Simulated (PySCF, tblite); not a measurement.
# C5H3Br2F3O2, a complex of two parts: infrared bands, NMR shifts, interaction energy and electronic excitations, part 2 of 3

tblite 0.8.0 and PySCF 2.14.0. Atoms count from 0, parts from 1. The steps go on from the part before.

## (5) Counterpoise and decomposition: PBE0-D3(BJ)/def2-SVPD

Job settings and geometry (Å):

```
{"job": {"kind": "inter", "xc": "PBE0", "basis": "def2-SVPD", "disp": "d3bj", "pairs": false}, "charge": 0, "multiplicity": 1, "parts": [{"atoms": "0-8", "charge": 0, "multiplicity": 1}, {"atoms": "9-14", "charge": 0, "multiplicity": 1}]}
C     -1.049746    -0.643419     0.488398
O      0.148701    -0.767628    -0.274790
C      0.849926     0.365675    -0.449125
Br     0.099613     1.744230    -1.630302
C      1.912771     0.814640     0.158136
O      2.918753     1.245863     0.543136
H     -1.481140    -1.641140     0.522129
H     -1.742490     0.047470    -0.000601
H     -0.832484    -0.295784     1.501437
F      0.689032    -3.676687     0.029231
C      1.243186    -3.244227    -1.088886
F      0.544004    -3.599960    -2.147814
C      2.374011    -2.548276    -1.154710
F      3.047288    -2.207364    -0.058969
Br     3.109999    -1.936981    -2.761349
```

Method: PBE0-D3(BJ)/def2-SVPD interaction energy, counterpoise and uncorrected, gas phase.

Output:

```text
part 1, own basis, geometry of the cluster
coarse grid: 40648 points
cycle   1  E = -2839.4589675085  dE = -6.873e-02  |g| = 7.376e-01  |ddm| = 4.808e+00
cycle   2  E = -2839.0238424927  dE =  4.351e-01  |g| = 1.672e+00  |ddm| = 2.684e+00
cycle   3  E = -2839.5572502822  dE = -5.334e-01  |g| = 1.844e-01  |ddm| = 1.754e+00
cycle   4  E = -2839.5624300053  dE = -5.180e-03  |g| = 1.058e-01  |ddm| = 3.256e-01
cycle   5  E = -2839.5647265174  dE = -2.297e-03  |g| = 1.258e-02  |ddm| = 1.396e-01
cycle   6  E = -2839.5647549733  dE = -2.846e-05  |g| = 7.028e-03  |ddm| = 3.755e-02
cycle   7  E = -2839.5647676085  dE = -1.264e-05  |g| = 1.102e-03  |ddm| = 1.541e-02
cycle   8  E = -2839.5647678495  dE = -2.411e-07  |g| = 3.267e-04  |ddm| = 2.277e-03
final grid: 85232 points
cycle   9  E = -2839.5647450520  dE = -1.921e-09  |g| = 4.598e-04  |ddm| = 4.059e-03
cycle  10  E = -2839.5647449522  dE =  9.980e-08  |g| = 7.859e-04  |ddm| = 2.145e-03
cycle  11  E = -2839.5647451015  dE = -1.494e-07  |g| = 1.534e-04  |ddm| = 1.402e-03
cycle  12  E = -2839.5647451063  dE = -4.752e-09  |g| = 2.014e-05  |ddm| = 1.569e-04
cycle  13  E = -2839.5647451064  dE = -8.458e-11  |g| = 3.428e-06  |ddm| = 5.049e-05
converged SCF energy = -2839.5647451064

part 2, own basis, geometry of the cluster
coarse grid: 33592 points
cycle   1  E = -2948.5166495815  dE = -4.598e-02  |g| = 6.824e-01  |ddm| = 3.864e+00
cycle   2  E = -2948.4010616270  dE =  1.156e-01  |g| = 1.066e+00  |ddm| = 2.264e+00
cycle   3  E = -2948.5994133687  dE = -1.984e-01  |g| = 7.718e-02  |ddm| = 1.289e+00
cycle   4  E = -2948.6001345399  dE = -7.212e-04  |g| = 2.966e-02  |ddm| = 1.027e-01
cycle   5  E = -2948.6002703593  dE = -1.358e-04  |g| = 1.262e-02  |ddm| = 5.348e-02
cycle   6  E = -2948.6003045310  dE = -3.417e-05  |g| = 2.807e-03  |ddm| = 2.223e-02
cycle   7  E = -2948.6003060444  dE = -1.513e-06  |g| = 1.133e-03  |ddm| = 5.006e-03
final grid: 70304 points
cycle   8  E = -2948.6003563535  dE =  3.679e-07  |g| = 1.790e-03  |ddm| = 3.390e-03
cycle   9  E = -2948.6003551533  dE =  1.200e-06  |g| = 3.005e-03  |ddm| = 5.420e-03
cycle  10  E = -2948.6003569554  dE = -1.802e-06  |g| = 1.831e-04  |ddm| = 3.667e-03
cycle  11  E = -2948.6003569627  dE = -7.259e-09  |g| = 2.002e-05  |ddm| = 2.832e-04
cycle  12  E = -2948.6003569627  dE = -6.366e-11  |g| = 3.607e-06  |ddm| = 2.720e-05
converged SCF energy = -2948.6003569627

part 1, own basis, relaxed alone
coarse grid: 40648 points
cycle   1  E = -2839.4585969695  dE = -6.016e-02  |g| = 7.373e-01  |ddm| = 4.813e+00
cycle   2  E = -2839.0178407336  dE =  4.408e-01  |g| = 1.679e+00  |ddm| = 2.675e+00
cycle   3  E = -2839.5568253528  dE = -5.390e-01  |g| = 1.853e-01  |ddm| = 1.752e+00
cycle   4  E = -2839.5620578572  dE = -5.233e-03  |g| = 1.058e-01  |ddm| = 3.263e-01
cycle   5  E = -2839.5643485488  dE = -2.291e-03  |g| = 1.277e-02  |ddm| = 1.406e-01
cycle   6  E = -2839.5643776505  dE = -2.910e-05  |g| = 7.209e-03  |ddm| = 3.869e-02
cycle   7  E = -2839.5643909003  dE = -1.325e-05  |g| = 1.105e-03  |ddm| = 1.579e-02
cycle   8  E = -2839.5643911429  dE = -2.426e-07  |g| = 3.269e-04  |ddm| = 2.294e-03
final grid: 85232 points
cycle   9  E = -2839.5644195617  dE = -9.353e-09  |g| = 4.712e-04  |ddm| = 4.628e-03
cycle  10  E = -2839.5644194617  dE =  1.000e-07  |g| = 8.012e-04  |ddm| = 2.072e-03
cycle  11  E = -2839.5644196122  dE = -1.505e-07  |g| = 1.575e-04  |ddm| = 1.389e-03
cycle  12  E = -2839.5644196172  dE = -4.984e-09  |g| = 1.976e-05  |ddm| = 1.612e-04
cycle  13  E = -2839.5644196173  dE = -1.119e-10  |g| = 3.223e-06  |ddm| = 5.162e-05
converged SCF energy = -2839.5644196173

part 2, own basis, relaxed alone
coarse grid: 33592 points
cycle   1  E = -2948.5165511149  dE = -4.865e-02  |g| = 6.826e-01  |ddm| = 3.855e+00
cycle   2  E = -2948.4007751763  dE =  1.158e-01  |g| = 1.066e+00  |ddm| = 2.256e+00
cycle   3  E = -2948.5994360457  dE = -1.987e-01  |g| = 7.693e-02  |ddm| = 1.285e+00
cycle   4  E = -2948.6001523255  dE = -7.163e-04  |g| = 2.943e-02  |ddm| = 1.024e-01
cycle   5  E = -2948.6002853414  dE = -1.330e-04  |g| = 1.275e-02  |ddm| = 5.362e-02
cycle   6  E = -2948.6003206049  dE = -3.526e-05  |g| = 2.817e-03  |ddm| = 2.244e-02
cycle   7  E = -2948.6003221324  dE = -1.527e-06  |g| = 1.126e-03  |ddm| = 4.938e-03
final grid: 70304 points
cycle   8  E = -2948.6003510199  dE =  3.744e-07  |g| = 1.800e-03  |ddm| = 3.292e-03
cycle   9  E = -2948.6003498329  dE =  1.187e-06  |g| = 3.010e-03  |ddm| = 5.329e-03
cycle  10  E = -2948.6003516226  dE = -1.790e-06  |g| = 1.882e-04  |ddm| = 3.605e-03
cycle  11  E = -2948.6003516303  dE = -7.743e-09  |g| = 1.911e-05  |ddm| = 2.888e-04
cycle  12  E = -2948.6003516304  dE = -5.639e-11  |g| = 3.296e-06  |ddm| = 2.555e-05
converged SCF energy = -2948.6003516304

cluster
final grid: 155536 points
cycle   1  E = -5788.1677677088  dE = -4.579e-03  |g| = 1.700e-02  |ddm| = 3.652e+00
cycle   2  E = -5788.1677220168  dE =  4.569e-05  |g| = 2.425e-02  |ddm| = 2.150e-01
cycle   3  E = -5788.1678383532  dE = -1.163e-04  |g| = 5.792e-03  |ddm| = 3.539e-02
cycle   4  E = -5788.1678440176  dE = -5.664e-06  |g| = 2.502e-03  |ddm| = 1.061e-02
cycle   5  E = -5788.1678452482  dE = -1.231e-06  |g| = 6.794e-04  |ddm| = 4.332e-03
cycle   6  E = -5788.1678453346  dE = -8.635e-08  |g| = 2.344e-04  |ddm| = 1.845e-03
cycle   7  E = -5788.1678453464  dE = -1.184e-08  |g| = 6.953e-05  |ddm| = 4.952e-04
cycle   8  E = -5788.1678453474  dE = -9.995e-10  |g| = 1.531e-05  |ddm| = 1.282e-04
converged SCF energy = -5788.1678453474

part 1 in the basis of the cluster
final grid: 155536 points
cycle   1  E = -2839.5663356801  dE = -1.589e-03  |g| = 3.147e-03  |ddm| = 2.719e+00
cycle   2  E = -2839.5663385409  dE = -2.861e-06  |g| = 2.287e-03  |ddm| = 1.443e-01
cycle   3  E = -2839.5663391078  dE = -5.669e-07  |g| = 1.635e-03  |ddm| = 8.626e-03
cycle   4  E = -2839.5663395930  dE = -4.852e-07  |g| = 5.747e-04  |ddm| = 3.230e-03
cycle   5  E = -2839.5663396550  dE = -6.201e-08  |g| = 1.586e-04  |ddm| = 1.031e-03
cycle   6  E = -2839.5663396598  dE = -4.728e-09  |g| = 2.799e-05  |ddm| = 2.659e-04
cycle   7  E = -2839.5663396600  dE = -2.046e-10  |g| = 9.324e-06  |ddm| = 6.836e-05
converged SCF energy = -2839.5663396600

part 2 in the basis of the cluster
final grid: 155536 points
cycle   1  E = -2948.6021175989  dE = -1.757e-03  |g| = 2.764e-03  |ddm| = 2.022e+00
cycle   2  E = -2948.6021208228  dE = -3.224e-06  |g| = 1.528e-03  |ddm| = 1.011e-01
cycle   3  E = -2948.6021209923  dE = -1.695e-07  |g| = 1.243e-03  |ddm| = 6.527e-03
cycle   4  E = -2948.6021212799  dE = -2.876e-07  |g| = 1.390e-04  |ddm| = 2.268e-03
cycle   5  E = -2948.6021212832  dE = -3.289e-09  |g| = 5.434e-05  |ddm| = 3.138e-04
cycle   6  E = -2948.6021212839  dE = -7.067e-10  |g| = 1.308e-05  |ddm| = 1.117e-04
converged SCF energy = -2948.6021212839

Interaction energy (kcal/mol)
  counterpoise       -2.459
  uncorrected        -4.563
  dispersion part    -2.845
  deformation        -0.204
  binding            -2.663

Decomposition of the uncorrected value (kcal/mol)
  electrostatic      -3.799
  Pauli               5.003
  orbital            -2.922
  dispersion         -2.845

Charge of each part in the cluster: 0.007 -0.007
```

It took 1.9 min on 1 thread of Arm Neoverse V1, shared host; peak memory 1 GiB.

Contacts at this geometry (a selection, picked against the atoms' radii; other short pairs can be missing):

```csv
atoms,distance (Å),kind (by distance and angle),angle (°)
O1···C10,2.83,inside the van der Waals sum,–
```

The decomposition goes in steps from the parts' own densities: electrostatics between them unchanged, then the rise on making their orbitals orthogonal (called Pauli here; it holds the exchange-correlation between the parts too, so it can be small or negative at long range), then orbital relaxation, then the dispersion term. Charges of the parts share the cluster's density out in proportion to the parts' own densities.

The SCF energies in the log hold no dispersion term; the tabulated energies do.

The parts:

```csv
part,SMILES,deformation (kcal/mol),HOMO alone (eV),charge in the cluster (e)
1,COC(Br)=C=O,-0.20,-6.79,0.007
2,FC(F)=C(F)Br,0.00,-7.64,-0.007
```

A deformation below zero shows that the part was relaxed at another level.

## (6) Interaction energy: PBE-D4/def2-SVPD

Settings changed since step 5:

```diff
@@ -1,2 +1,2 @@
-{"job": {"kind": "inter", "xc": "PBE0", "basis": "def2-SVPD", "disp": "d3bj", "pairs": false}, "charge": 0, "multiplicity": 1, "parts": [{"atoms": "0-8", "charge": 0, "multiplicity": 1}, {"atoms": "9-14", "charge": 0, "multiplicity": 1}]}
+{"job": {"kind": "inter", "xc": "PBE", "basis": "def2-SVPD", "disp": "d4"}, "charge": 0, "multiplicity": 1, "parts": [{"atoms": "0-8", "charge": 0, "multiplicity": 1}, {"atoms": "9-14", "charge": 0, "multiplicity": 1}]}
 C     -1.049746    -0.643419     0.488398
```

Method: PBE-D4/def2-SVPD interaction energy, counterpoise and uncorrected, gas phase.

Output:

```text
part 1, own basis, geometry of the cluster
coarse grid: 40648 points
cycle   1  E = -2839.3606389951  dE = -1.564e-01  |g| = 8.044e-01  |ddm| = 5.065e+00
cycle   2  E = -2838.3077007185  dE =  1.053e+00  |g| = 2.393e+00  |ddm| = 2.944e+00
cycle   3  E = -2839.4590812835  dE = -1.151e+00  |g| = 3.060e-01  |ddm| = 2.382e+00
cycle   4  E = -2839.4682933575  dE = -9.212e-03  |g| = 2.498e-01  |ddm| = 7.057e-01
cycle   5  E = -2839.4825142749  dE = -1.422e-02  |g| = 4.504e-02  |ddm| = 3.394e-01
cycle   6  E = -2839.4829410362  dE = -4.268e-04  |g| = 1.984e-02  |ddm| = 8.730e-02
cycle   7  E = -2839.4830198510  dE = -7.881e-05  |g| = 5.253e-03  |ddm| = 2.870e-02
cycle   8  E = -2839.4830272846  dE = -7.434e-06  |g| = 1.421e-03  |ddm| = 9.266e-03
final grid: 85232 points
cycle   9  E = -2839.4829927502  dE =  2.484e-06  |g| = 3.803e-03  |ddm| = 7.672e-03
cycle  10  E = -2839.4829685201  dE =  2.423e-05  |g| = 1.163e-02  |ddm| = 1.213e-02
cycle  11  E = -2839.4829952445  dE = -2.672e-05  |g| = 1.365e-03  |ddm| = 9.624e-03
cycle  12  E = -2839.4829957454  dE = -5.008e-07  |g| = 1.523e-04  |ddm| = 2.192e-03
cycle  13  E = -2839.4829957509  dE = -5.545e-09  |g| = 2.458e-05  |ddm| = 2.387e-04
cycle  14  E = -2839.4829957510  dE = -1.146e-10  |g| = 7.259e-06  |ddm| = 3.960e-05
converged SCF energy = -2839.4829957510

part 2, own basis, geometry of the cluster
coarse grid: 33592 points
cycle   1  E = -2948.4605982614  dE = -1.247e-01  |g| = 6.311e-01  |ddm| = 3.926e+00
cycle   2  E = -2948.2467988999  dE =  2.138e-01  |g| = 1.292e+00  |ddm| = 1.931e+00
cycle   3  E = -2948.5219590251  dE = -2.752e-01  |g| = 1.267e-01  |ddm| = 1.238e+00
cycle   4  E = -2948.5239249157  dE = -1.966e-03  |g| = 6.135e-02  |ddm| = 1.856e-01
cycle   5  E = -2948.5245152643  dE = -5.903e-04  |g| = 1.801e-02  |ddm| = 6.382e-02
cycle   6  E = -2948.5245501365  dE = -3.487e-05  |g| = 1.015e-02  |ddm| = 3.192e-02
cycle   7  E = -2948.5245758742  dE = -2.574e-05  |g| = 1.905e-03  |ddm| = 1.535e-02
cycle   8  E = -2948.5245766093  dE = -7.351e-07  |g| = 4.987e-04  |ddm| = 3.293e-03
final grid: 70304 points
cycle   9  E = -2948.5246464537  dE =  1.740e-07  |g| = 1.059e-03  |ddm| = 3.855e-03
cycle  10  E = -2948.5246454192  dE =  1.035e-06  |g| = 2.363e-03  |ddm| = 3.819e-03
cycle  11  E = -2948.5246467008  dE = -1.282e-06  |g| = 2.585e-04  |ddm| = 2.670e-03
cycle  12  E = -2948.5246467177  dE = -1.684e-08  |g| = 3.069e-05  |ddm| = 3.753e-04
cycle  13  E = -2948.5246467179  dE = -1.883e-10  |g| = 1.192e-05  |ddm| = 5.354e-05
converged SCF energy = -2948.5246467179

part 1, own basis, relaxed alone
coarse grid: 40648 points
cycle   1  E = -2839.3601603100  dE = -1.494e-01  |g| = 8.044e-01  |ddm| = 5.077e+00
cycle   2  E = -2838.2962390216  dE =  1.064e+00  |g| = 2.401e+00  |ddm| = 2.931e+00
cycle   3  E = -2839.4579915393  dE = -1.162e+00  |g| = 3.113e-01  |ddm| = 2.376e+00
cycle   4  E = -2839.4679982995  dE = -1.001e-02  |g| = 2.494e-01  |ddm| = 7.033e-01
cycle   5  E = -2839.4821030361  dE = -1.410e-02  |g| = 4.485e-02  |ddm| = 3.406e-01
cycle   6  E = -2839.4825369955  dE = -4.340e-04  |g| = 1.914e-02  |ddm| = 8.704e-02
cycle   7  E = -2839.4826101862  dE = -7.319e-05  |g| = 5.174e-03  |ddm| = 2.808e-02
cycle   8  E = -2839.4826176072  dE = -7.421e-06  |g| = 1.434e-03  |ddm| = 9.364e-03
final grid: 85232 points
cycle   9  E = -2839.4826530571  dE =  2.526e-06  |g| = 3.802e-03  |ddm| = 7.927e-03
cycle  10  E = -2839.4826289710  dE =  2.409e-05  |g| = 1.156e-02  |ddm| = 1.252e-02
cycle  11  E = -2839.4826555800  dE = -2.661e-05  |g| = 1.397e-03  |ddm| = 9.719e-03
cycle  12  E = -2839.4826561240  dE = -5.440e-07  |g| = 1.422e-04  |ddm| = 2.239e-03
cycle  13  E = -2839.4826561286  dE = -4.600e-09  |g| = 2.310e-05  |ddm| = 2.133e-04
cycle  14  E = -2839.4826561287  dE = -9.231e-11  |g| = 6.086e-06  |ddm| = 3.791e-05
converged SCF energy = -2839.4826561287

part 2, own basis, relaxed alone
coarse grid: 33592 points
cycle   1  E = -2948.4606250823  dE = -1.270e-01  |g| = 6.312e-01  |ddm| = 3.916e+00
cycle   2  E = -2948.2466615286  dE =  2.140e-01  |g| = 1.292e+00  |ddm| = 1.928e+00
cycle   3  E = -2948.5220829669  dE = -2.754e-01  |g| = 1.257e-01  |ddm| = 1.236e+00
cycle   4  E = -2948.5240213692  dE = -1.938e-03  |g| = 6.036e-02  |ddm| = 1.844e-01
cycle   5  E = -2948.5245914230  dE = -5.701e-04  |g| = 1.804e-02  |ddm| = 6.344e-02
cycle   6  E = -2948.5246269546  dE = -3.553e-05  |g| = 1.007e-02  |ddm| = 3.158e-02
cycle   7  E = -2948.5246522660  dE = -2.531e-05  |g| = 1.901e-03  |ddm| = 1.516e-02
cycle   8  E = -2948.5246530018  dE = -7.358e-07  |g| = 4.936e-04  |ddm| = 3.278e-03
final grid: 70304 points
cycle   9  E = -2948.5246960366  dE =  1.961e-07  |g| = 1.071e-03  |ddm| = 2.450e-03
cycle  10  E = -2948.5246949480  dE =  1.089e-06  |g| = 2.416e-03  |ddm| = 3.898e-03
cycle  11  E = -2948.5246962864  dE = -1.338e-06  |g| = 2.687e-04  |ddm| = 2.741e-03
cycle  12  E = -2948.5246963046  dE = -1.816e-08  |g| = 2.703e-05  |ddm| = 3.796e-04
cycle  13  E = -2948.5246963047  dE = -1.369e-10  |g| = 7.656e-06  |ddm| = 4.583e-05
converged SCF energy = -2948.5246963047

cluster
final grid: 155536 points
cycle   1  E = -5788.0097807119  dE = -4.576e-03  |g| = 2.258e-02  |ddm| = 3.875e+00
cycle   2  E = -5788.0093341656  dE =  4.465e-04  |g| = 5.045e-02  |ddm| = 1.116e-01
cycle   3  E = -5788.0098656225  dE = -5.315e-04  |g| = 1.306e-02  |ddm| = 6.873e-02
cycle   4  E = -5788.0098975816  dE = -3.196e-05  |g| = 4.804e-03  |ddm| = 2.218e-02
cycle   5  E = -5788.0099022835  dE = -4.702e-06  |g| = 1.046e-03  |ddm| = 6.587e-03
cycle   6  E = -5788.0099024749  dE = -1.914e-07  |g| = 5.154e-04  |ddm| = 2.302e-03
cycle   7  E = -5788.0099025352  dE = -6.034e-08  |g| = 1.045e-04  |ddm| = 9.139e-04
cycle   8  E = -5788.0099025371  dE = -1.876e-09  |g| = 5.187e-05  |ddm| = 2.442e-04
cycle   9  E = -5788.0099025376  dE = -5.548e-10  |g| = 1.330e-05  |ddm| = 8.905e-05
converged SCF energy = -5788.0099025376

part 1 in the basis of the cluster
final grid: 155536 points
cycle   1  E = -2839.4845289931  dE = -1.534e-03  |g| = 2.232e-03  |ddm| = 2.873e+00
cycle   2  E = -2839.4845282019  dE =  7.911e-07  |g| = 2.949e-03  |ddm| = 1.754e-02
cycle   3  E = -2839.4845296640  dE = -1.462e-06  |g| = 1.422e-03  |ddm| = 6.747e-03
cycle   4  E = -2839.4845300033  dE = -3.393e-07  |g| = 5.607e-04  |ddm| = 1.841e-03
cycle   5  E = -2839.4845300647  dE = -6.137e-08  |g| = 1.783e-04  |ddm| = 8.229e-04
cycle   6  E = -2839.4845300704  dE = -5.758e-09  |g| = 6.124e-05  |ddm| = 3.565e-04
cycle   7  E = -2839.4845300714  dE = -9.227e-10  |g| = 2.251e-05  |ddm| = 1.376e-04
converged SCF energy = -2839.4845300714

part 2 in the basis of the cluster
final grid: 155536 points
cycle   1  E = -2948.5262508560  dE = -1.603e-03  |g| = 1.396e-03  |ddm| = 2.049e+00
cycle   2  E = -2948.5262506715  dE =  1.845e-07  |g| = 1.769e-03  |ddm| = 1.336e-02
cycle   3  E = -2948.5262511436  dE = -4.721e-07  |g| = 6.278e-04  |ddm| = 3.095e-03
cycle   4  E = -2948.5262512115  dE = -6.790e-08  |g| = 9.840e-05  |ddm| = 6.547e-04
cycle   5  E = -2948.5262512125  dE = -9.595e-10  |g| = 6.609e-05  |ddm| = 1.925e-04
cycle   6  E = -2948.5262512132  dE = -7.317e-10  |g| = 1.744e-05  |ddm| = 8.239e-05
converged SCF energy = -2948.5262512132

Interaction energy (kcal/mol)
  counterpoise       -2.696
  uncorrected        -4.665
  dispersion part    -3.247
  deformation        -0.176
  binding            -2.872

Decomposition of the uncorrected value (kcal/mol)
  electrostatic      -3.948
  Pauli               5.477
  orbital            -2.948
  dispersion         -3.247

Charge of each part in the cluster: 0.007 -0.007
```

Wall time 2 min (1 thread of Arm Neoverse V1, shared host); peak memory 1 GiB.

In short: -2.70 kcal/mol with counterpoise, basis-set superposition error 1.97.

(Part 2 of 3 ends here.)
